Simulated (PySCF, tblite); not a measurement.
**C₅H₈Ge: geometry, infrared bands and NMR shifts**

Wanted: the infrared bands and NMR shifts of C₅H₈Ge (`C#[C][Ge@H]([CH3])[CH]=C`), by calculation.

The runs use tblite 0.8.0 and PySCF 2.14.0, with density-fitted response routines of our own; the level of theory stands in each step. All values are computed, except where a source is named. Atoms are numbered from 0 throughout.

## Step 1: Starting geometry

14 atoms, charge 0, multiplicity 1; geometry from: force field or distance geometry start.

Bonds of the start (Å): C0–C1 1.20, C1–Ge2 1.89, Ge2–C3 1.93, Ge2–C4 1.93, C4–C5 1.33, C0–H6 1.06, Ge2–H7 1.54, C3–H8 1.12, C3–H9 1.10, C3–H10 1.11, C4–H11 1.09, C5–H12 1.08, C5–H13 1.09.

## Step 2: Relaxing the molecule with GFN2-xTB

The job: settings as JSON, then the geometry in Å.

```
{"job": {"kind": "relax", "xc": "GFN2-xTB", "basis": "xTB"}, "charge": 0, "multiplicity": 1}
C     -1.918800    -1.642100     1.613200
C     -1.150500    -1.262400     0.766200
Ge     0.092100    -0.683600    -0.536500
C      1.853500    -0.529500     0.240200
C     -0.464500     1.037800    -1.199000
C     -0.574300     2.084900    -0.390600
H     -2.613200    -1.962900     2.346500
H      0.124300    -1.694500    -1.702400
H      2.176300    -1.533600     0.628200
H      2.568900    -0.187400    -0.515500
H      1.824400     0.185800     1.086600
H     -0.689700     1.148600    -2.260700
H     -0.883400     3.051800    -0.766300
H     -0.345700     1.986600     0.667800
```

On the command line:

```console
OMP_NUM_THREADS=1 python probes_run.py task.json out
```

One launch serves the whole session: the jobs run in the order shown.

Output:

```text
step      E/eV     max force
  0    -450.78263    1.218
  1    -450.83144    0.635
  2    -450.83077    1.849
  3    -450.84817    0.304
  4    -450.85256    0.316
  5    -450.85862    0.202
  6    -450.86561    0.227
  7    -450.86746    0.199
  8    -450.87062    0.119
  9    -450.87157    0.101
 10    -450.87221    0.068
 11    -450.87254    0.048
 12    -450.87282    0.041
 13    -450.87309    0.066
 14    -450.87340    0.065
 15    -450.87366    0.043
 16    -450.87386    0.040
 17    -450.87405    0.050
 18    -450.87430    0.072
 19    -450.87460    0.070
 20    -450.87488    0.041
 21    -450.87509    0.038
 22    -450.87529    0.048
 23    -450.87551    0.066
 24    -450.87576    0.061
 25    -450.87596    0.045
 26    -450.87614    0.047
 27    -450.87633    0.046
 28    -450.87659    0.069
 29    -450.87688    0.068
 30    -450.87710    0.040
 31    -450.87724    0.031
 32    -450.87736    0.036
 33    -450.87753    0.056
 34    -450.87773    0.062
 35    -450.87788    0.041
 36    -450.87797    0.022
 37    -450.87803    0.017
 38    -450.87809    0.025
 39    -450.87813    0.021
 40    -450.87815    0.012
 41    -450.87817    0.012
 42    -450.87818    0.013
 43    -450.87820    0.020
 44    -450.87823    0.019
 45    -450.87825    0.010
 46    -450.87826    0.010
 47    -450.87827    0.009
```

Hardware: 1 thread of Arm Neoverse N1, shared host.

The steps of the relaxation: (not every step is listed)

| step | energy from step 0 (eV) | largest force (eV/Å) |
| --- | --- | --- |
| 0 | 0.0000 | 1.2175 |
| 1 | -0.0488 | 0.6346 |
| 2 | -0.0481 | 1.8491 |
| 3 | -0.0655 | 0.3044 |
| 4 | -0.0699 | 0.3162 |
| 5 | -0.0760 | 0.2023 |
| 6 | -0.0830 | 0.2274 |
| 7 | -0.0848 | 0.1993 |
| 8 | -0.0880 | 0.1192 |
| 11 | -0.0899 | 0.0480 |
| 14 | -0.0908 | 0.0648 |
| 17 | -0.0914 | 0.0496 |
| 20 | -0.0923 | 0.0411 |
| 23 | -0.0929 | 0.0661 |
| 26 | -0.0935 | 0.0470 |
| 29 | -0.0943 | 0.0677 |
| 32 | -0.0947 | 0.0356 |
| 35 | -0.0953 | 0.0413 |
| 38 | -0.0955 | 0.0253 |
| 41 | -0.0955 | 0.0117 |
| 42 | -0.0956 | 0.0135 |
| 43 | -0.0956 | 0.0198 |
| 44 | -0.0956 | 0.0191 |
| 45 | -0.0956 | 0.0105 |
| 46 | -0.0956 | 0.0100 |
| 47 | -0.0956 | 0.0095 |

Close pairs (by a distance rule), those that changed most:

| bond | before (Å) | after (Å) | change (Å) |
| --- | --- | --- | --- |
| Ge2–C3 | 1.931 | 1.974 | +0.043 |
| C3–H8 | 1.124 | 1.087 | -0.037 |
| Ge2–C4 | 1.927 | 1.962 | +0.036 |
| Ge2–H7 | 1.543 | 1.512 | -0.031 |
| C3–H10 | 1.109 | 1.087 | -0.021 |
| C1–Ge2 | 1.891 | 1.907 | +0.016 |
| C3–H9 | 1.095 | 1.087 | -0.009 |
| C4–H11 | 1.091 | 1.082 | -0.009 |

The end geometry stands in the next job.

## Step 3: Infrared spectrum with GFN2-xTB

The job: settings as JSON, then the geometry in Å.

```
{"job": {"kind": "ir", "xc": "GFN2-xTB", "basis": "xTB"}, "charge": 0, "multiplicity": 1}
C     -1.906307    -1.654403     1.607725
C     -1.125582    -1.287613     0.769664
Ge     0.107552    -0.666043    -0.545851
C      1.904431    -0.595008     0.268125
C     -0.487873     1.083463    -1.206054
C     -0.630599     2.142408    -0.427542
H     -2.588126    -1.987696     2.338076
H      0.061136    -1.668474    -1.677029
H      2.194843    -1.571240     0.646888
H      2.643852    -0.273288    -0.460417
H      1.913466     0.108886     1.096763
H     -0.701610     1.171996    -2.263468
H     -0.954102     3.102949    -0.801400
H     -0.431759     2.093591     0.632354
```

Output:

```text
mode    cm-1     km/mol
  1     -48.9      0.10
  2      87.5      0.06
  3     108.7      0.05
  4     123.6      0.11
  5     133.7      0.86
  6     228.5      3.41
  7     272.1     14.42
  8     311.8     29.78
  9     480.2      6.85
 10     494.0     30.80
 11     548.3     26.36
 12     584.9     31.52
 13     620.1    105.59
 14     656.5     63.62
 15     672.5     54.34
 16     691.2    103.79
 17     783.5    122.31
 18     810.7    112.76
 19     915.4     13.26
 20     996.3      5.48
 21    1025.2     19.45
 22    1251.7      8.07
 23    1321.5      0.89
 24    1407.6      0.71
 25    1458.5      0.15
 26    1459.2      0.29
 27    1659.2      2.66
 28    1920.4    466.18
 29    2185.0     14.09
 30    3013.0     22.07
 31    3018.4     17.48
 32    3020.3     26.10
 33    3028.3     46.13
 34    3061.7     44.74
 35    3083.4     53.45
 36    3341.5      0.61
```

Which atoms move in the most intense modes:

| cm⁻¹ | km/mol | atoms |
| --- | --- | --- |
| 620 | 105.6 | H7 64 %, H10 11 % |
| 656 | 63.6 | H7 48 %, H6 34 % |
| 672 | 54.3 | H6 81 %, C0 16 % |
| 691 | 103.8 | H6 46 %, H7 42 % |
| 784 | 122.3 | H8 37 %, H9 36 %, C3 17 % |
| 811 | 112.8 | H10 37 %, H7 19 %, C3 16 %, H9 13 % |
| 1920 | 466.2 | H7 99 % |
| 3083 | 53.5 | H13 68 %, H12 21 % |

## Step 4: Nuclear shieldings: PBE0/pcSseg-1

Same as in step 3 but for these lines:

```diff
@@ -1,2 +1,2 @@
-{"job": {"kind": "ir", "xc": "GFN2-xTB", "basis": "xTB"}, "charge": 0, "multiplicity": 1}
+{"job": {"kind": "nmr", "xc": "PBE0", "basis": "pcSseg-1"}, "charge": 0, "multiplicity": 1}
 C     -1.906307    -1.654403     1.607725
```

Level: GIAO PBE0/pcSseg-1 NMR shielding, non-relativistic, gas phase.

Output:

```text
coarse grid: 53096 points
cycle   1  E = -2271.4047556098  dE = -1.949e-01  |g| = 9.817e-01  |ddm| = 3.612e+00
cycle   2  E = -2271.3754281383  dE =  2.933e-02  |g| = 1.025e+00  |ddm| = 1.285e+00
cycle   3  E = -2271.5069880661  dE = -1.316e-01  |g| = 8.264e-02  |ddm| = 7.428e-01
cycle   4  E = -2271.5074048700  dE = -4.168e-04  |g| = 5.079e-02  |ddm| = 8.110e-02
cycle   5  E = -2271.5080096827  dE = -6.048e-04  |g| = 1.303e-02  |ddm| = 3.936e-02
cycle   6  E = -2271.5080503090  dE = -4.063e-05  |g| = 3.230e-03  |ddm| = 1.232e-02
cycle   7  E = -2271.5080525228  dE = -2.214e-06  |g| = 1.495e-03  |ddm| = 3.327e-03
final grid: 112056 points
cycle   8  E = -2271.5079985725  dE =  1.186e-06  |g| = 2.627e-03  |ddm| = 3.131e-03
cycle   9  E = -2271.5079943092  dE =  4.263e-06  |g| = 4.809e-03  |ddm| = 5.317e-03
cycle  10  E = -2271.5080003318  dE = -6.023e-06  |g| = 3.239e-04  |ddm| = 3.521e-03
cycle  11  E = -2271.5080003573  dE = -2.550e-08  |g| = 4.534e-05  |ddm| = 2.323e-04
cycle  12  E = -2271.5080003578  dE = -4.993e-10  |g| = 8.907e-06  |ddm| = 4.058e-05
converged SCF energy = -2271.5080003578

GIAO shielding tensors (ppm)
atom      isotropic    diamagn.    paramagn.     s11        s22        s33       span
  0 C       85.441     260.834    -175.393     -0.789      3.636    253.476    254.265
  1 C       96.312     268.530    -172.218     -5.009      1.041    292.903    297.912
  2 Ge    1473.156    2753.631   -1280.475   1424.946   1466.841   1527.681    102.735
  3 C      187.313     250.474     -63.161    178.954    188.374    194.611     15.657
  4 C       43.968     259.420    -215.452    -74.338     36.456    169.786    244.123
  5 C       43.289     254.784    -211.495    -84.526     48.471    165.921    250.447
  6 H       29.973      33.766      -3.793     24.606     24.663     40.650     16.044
  7 H       27.101      27.769      -0.668     20.865     21.651     38.787     17.922
  8 H       31.203      28.677       2.526     26.145     28.217     39.246     13.101
  9 H       31.418      29.208       2.210     26.419     28.004     39.832     13.413
 10 H       31.054      30.782       0.272     26.255     28.825     38.083     11.827
 11 H       25.018      30.660      -5.642     23.514     23.777     27.762      4.248
 12 H       25.049      28.553      -3.504     21.941     24.448     28.760      6.819
 13 H       25.476      32.886      -7.411     21.023     24.341     31.063     10.040
```

Wall time 32 s (1 thread of Arm Neoverse N1, shared host); peak memory 0.77 GiB.

The references, computed at this level on geometries of the same kind, shield at (ppm): ¹H TMS 31.72, ¹³C TMS 186.9, ⁷³Ge GeMe4 1331. Their shielding less the atom's gives the shift. The references are single molecules in the gas phase. Atoms listed in one row are averaged.

| atoms | environment | σ (ppm) | δ (ppm) |
| --- | --- | --- | --- |
| C5 | terminal =CH2 carbon | 43.3 | 143.6 |
| C4 | alkene CH | 44.0 | 143.0 |
| C0 | terminal alkyne carbon | 85.4 | 101.5 |
| C1 | alkyne carbon | 96.3 | 90.6 |
| C3 | methyl carbon bonded to Ge | 187.3 | -0.4 |
| H11 | hydrogen on an alkene CH | 25.02 | 6.70 |
| H12 | hydrogen on a terminal =CH2 carbon | 25.05 | 6.67 |
| H13 | hydrogen on a terminal =CH2 carbon | 25.48 | 6.24 |
| H7 | hydrogen on a germanium bonded to 3 C | 27.10 | 4.62 |
| H6 | hydrogen on a terminal alkyne carbon | 29.97 | 1.74 |
| H8, H9, H10 | hydrogen on a methyl carbon bonded to Ge | 31.23 | 0.49 |
| Ge2 | germanium bonded to 3 C, H | 1473 | -142 |

The run also stored atomic charges by several schemes (e):

| atoms | Mulliken | IAO | Hirshfeld | ESP fit |
| --- | --- | --- | --- | --- |
| C0 | -0.32 | -0.21 | -0.10 | -0.31 |
| C1 | -0.15 | -0.30 | -0.16 | -0.25 |
| Ge2 | 0.81 | 0.81 | 0.40 | 0.72 |
| C3 | -0.54 | -0.68 | -0.20 | -0.62 |
| C4 | -0.51 | -0.39 | -0.13 | -0.33 |
| C5 | -0.12 | -0.27 | -0.09 | -0.33 |

Mayer bond orders: C0–C1 2.70, C1–Ge2 0.77, Ge2–C3 1.02, Ge2–C4 0.89, C4–C5 1.96.

## Step 5: Results

| quantity | value |
| --- | --- |
| strongest single infrared mode (GFN2-xTB) | 1920 cm⁻¹, 466 km/mol |
| zero-point energy (GFN2-xTB) | 64.0 kcal/mol |
| ¹³C shifts against TMS (PBE0/pcSseg-1) | 143.6, 143.0, 101.5, 90.6, -0.4 ppm |
| ¹H shifts against TMS (PBE0/pcSseg-1, means over atoms taken as alike) | 6.70, 6.67, 6.24, 4.62, 1.74, 0.49 ppm |
| ⁷³Ge shifts against GeMe4 (PBE0/pcSseg-1) | -142 ppm |

**Reading.** Over 47 steps the energy fell by 0.096 eV; of the close pairs, Ge2–C3 changed most, 1.931 to 1.974 Å. The lowest mode is imaginary (49i cm⁻¹), so the xTB geometry is not a minimum. The strongest single mode, at 1920 cm⁻¹, moves mainly H7. GFN2-xTB is a fitted tight-binding method: band positions and strengths are rough. Its intensities can rank the bands wrongly. C5 (terminal =CH2 carbon) lies farthest downfield among carbon, at 143.6 ppm; an sp2 carbon of a C=C bond. The most deshielded hydrogen is H11 (hydrogen on an alkene CH), at 6.70 ppm: attached to an sp2 carbon and in the plane of the double bond. At PBE0/pcSseg-1: The largest span, 298 ppm, is at C1, where the paramagnetic term is -172 ppm. Spin-orbit coupling is left out, which matters for shieldings and couplings at and beside the heavy atoms.
